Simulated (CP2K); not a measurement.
A run of CP2K 2026.2 is set up as follows.

The input zrb_bands.inp:

```
&GLOBAL
  PROJECT zrb_bands
  RUN_TYPE ENERGY_FORCE
  PRINT_LEVEL LOW
&END GLOBAL
&FORCE_EVAL
  METHOD QS
  STRESS_TENSOR ANALYTICAL
  &DFT
    BASIS_SET_FILE_NAME BASIS_MOLOPT_UZH
    POTENTIAL_FILE_NAME POTENTIAL_UZH
    &MGRID
      CUTOFF 700
      REL_CUTOFF 60
      NGRIDS 4
    &END MGRID
    &QS
      METHOD GPW
      EPS_DEFAULT 1.0E-10
    &END QS
    &KPOINTS
      SCHEME MONKHORST-PACK 10 10 7
      GAMMA_CENTERED T
      SYMMETRY T
      SYMMETRY_BACKEND SPGLIB
    &END KPOINTS
    &SCF
      SCF_GUESS ATOMIC
      EPS_SCF 1.0E-6
      MAX_SCF 100
      ADDED_MOS 13
      CHOLESKY OFF
      EPS_EIGVAL 1.0E-7
      &DIAGONALIZATION ON
        ALGORITHM STANDARD
      &END DIAGONALIZATION
      &MIXING ON
        METHOD BROYDEN_MIXING
        ALPHA 0.4
        BETA 1.5
        NBUFFER 8
      &END MIXING
      &SMEAR ON
        METHOD FERMI_DIRAC
        ELECTRONIC_TEMPERATURE [K] 580.226
      &END SMEAR
    &END SCF
    &XC
      &XC_FUNCTIONAL
        &GGA_X_OPTB88_VDW
        &END GGA_X_OPTB88_VDW
        &LDA_C_PW
        &END LDA_C_PW
      &END XC_FUNCTIONAL
      &VDW_POTENTIAL
        POTENTIAL_TYPE NON_LOCAL
        &NON_LOCAL
          TYPE DRSLL
          KERNEL_FILE_NAME vdW_kernel_table.dat
          CUTOFF 300
        &END NON_LOCAL
      &END VDW_POTENTIAL
    &END XC
    &PRINT
      &KPOINTS ON
      &END KPOINTS
      &MULLIKEN ON
      &END MULLIKEN
      &MO ON
        ENERGIES T
        OCCUPATION_NUMBERS T
        &EACH
          QS_SCF 0
        &END EACH
        ADD_LAST NUMERIC
      &END MO
      &LOWDIN ON
      &END LOWDIN
      &HIRSHFELD ON
        SHAPE_FUNCTION DENSITY
      &END HIRSHFELD
      &BAND_STRUCTURE
        FILE_NAME bands.bs
        ADDED_MOS 2
        &KPOINT_SET
          UNITS B_VECTOR
          NPOINTS 8
          SPECIAL_POINT GAMMA 0.00000000 0.00000000 0.00000000
          SPECIAL_POINT X 0.49392302 0.49392302 0.00000000
          SPECIAL_POINT S 0.00000000 0.50000000 0.00000000
          SPECIAL_POINT R 0.00000000 0.50000000 0.50000000
          SPECIAL_POINT A 0.49392302 0.49392302 0.50000000
          SPECIAL_POINT Z 0.00000000 0.00000000 0.50000000
          SPECIAL_POINT GAMMA 0.00000000 0.00000000 0.00000000
          SPECIAL_POINT Y -0.50000000 0.50000000 0.00000000
          SPECIAL_POINT X1 -0.49392302 0.50607698 0.00000000
          SPECIAL_POINT A1 -0.49392302 0.50607698 0.50000000
          SPECIAL_POINT T -0.50000000 0.50000000 0.50000000
          SPECIAL_POINT Y -0.50000000 0.50000000 0.00000000
        &END KPOINT_SET
        &KPOINT_SET
          UNITS B_VECTOR
          NPOINTS 8
          SPECIAL_POINT Z 0.00000000 0.00000000 0.50000000
          SPECIAL_POINT T -0.50000000 0.50000000 0.50000000
        &END KPOINT_SET
      &END BAND_STRUCTURE
    &END PRINT
  &END DFT
  &SUBSYS
    &CELL
      A 2.7911091564 0.0000000000 0.0000000000
      B -0.0343404294 2.7908978946 0.0000000000
      C 0.0000000000 0.0000000000 4.0139456300
      PERIODIC XYZ
    &END CELL
    &COORD
      SCALED
      Zr  0.0000000000 0.0000000000 0.5000000000
      B   0.5000000000 0.5000000000 0.5000000000
    &END COORD
    &KIND Zr
      BASIS_SET TZVP-MOLOPT-PBE-GTH-q12
      POTENTIAL GTH-PBE-q12
    &END KIND
    &KIND B
      BASIS_SET TZVP-MOLOPT-PBE-GTH-q3
      POTENTIAL GTH-PBE-q3
    &END KIND
    &PRINT
      &ATOMIC_COORDINATES ON
      &END ATOMIC_COORDINATES
      &CELL ON
      &END CELL
    &END PRINT
  &END SUBSYS
  &PRINT
    &FORCES ON
    &END FORCES
    &STRESS_TENSOR ON
    &END STRESS_TENSOR
  &END PRINT
&END FORCE_EVAL
```

Potentials or basis: POTENTIAL_UZH Zr GTH-PBE-q12, B GTH-PBE-q3; TZVP-MOLOPT-PBE-GTH basis.

Launch:

```console
$ OMP_NUM_THREADS=1 cp2k.psmp -i zrb_bands.inp -o zrb_bands.out
```

Problem. What does it give for the Hirshfeld charges?

Solution. Zr +0.28; B -0.28 e.

Problem. What does it give for the band gap on the k mesh?

Solution. None (metal or under the smearing width).

Problem. What does it give for the pressure?

Solution. 78.2 GPa.

Problem. What does it give for the Mulliken charges?

Solution. Zr -0.68; B +0.68 e.

Levels at the corners of the path, in eV from the Fermi level:
```tsv
point	band 3	band 4	band 5	band 6	band 7	band 8	band 9	band 10	band 11	band 12
Γ	-25.30	-25.20	-8.14	-2.24	-2.12	0.26	4.32	4.66	4.74	4.84
X	-27.00	-25.46	-8.15	0.55	0.60	1.87	2.46	2.92	3.23	9.66
S	-25.69	-24.89	-4.77	-3.16	-2.99	-2.45	0.35	5.68	7.15	8.86
R	-25.74	-24.89	-4.68	-4.29	-2.97	-1.75	3.83	4.13	5.40	9.43
A	-27.00	-25.51	-8.02	-0.43	-0.36	0.79	3.42	3.73	4.93	9.07
Z	-25.30	-25.20	-7.76	-2.61	-2.18	2.55	4.34	4.39	4.44	4.72
Γ	-25.30	-25.20	-8.14	-2.24	-2.12	0.26	4.32	4.66	4.74	4.84
Y	-27.00	-25.46	-8.16	0.55	0.62	1.85	2.46	2.92	3.24	9.69
X1	-27.00	-25.46	-8.15	0.55	0.60	1.87	2.46	2.92	3.23	9.66
A1	-27.00	-25.51	-8.02	-0.43	-0.36	0.79	3.42	3.73	4.93	9.07
T	-27.00	-25.50	-8.03	-0.43	-0.34	0.77	3.42	3.74	4.93	9.07
Y	-27.00	-25.46	-8.16	0.55	0.62	1.85	2.46	2.92	3.24	9.69
Z	-25.30	-25.20	-7.76	-2.61	-2.18	2.55	4.34	4.39	4.44	4.72
T	-27.00	-25.50	-8.03	-0.43	-0.34	0.77	3.42	3.74	4.93	9.07
```

Caveat: the pressure on the cell as given is tens of GPa; the potentials were made for another functional, which shifts forces and pressure; the basis of atomic orbitals isn't converged, which shifts pressures, moduli and gaps.

Timing: the optB88-vdW band structure behind this (2 atoms in its input) needed 2.1 min on one thread of Arm Neoverse V2. The host was shared with other jobs, which can slow a run.
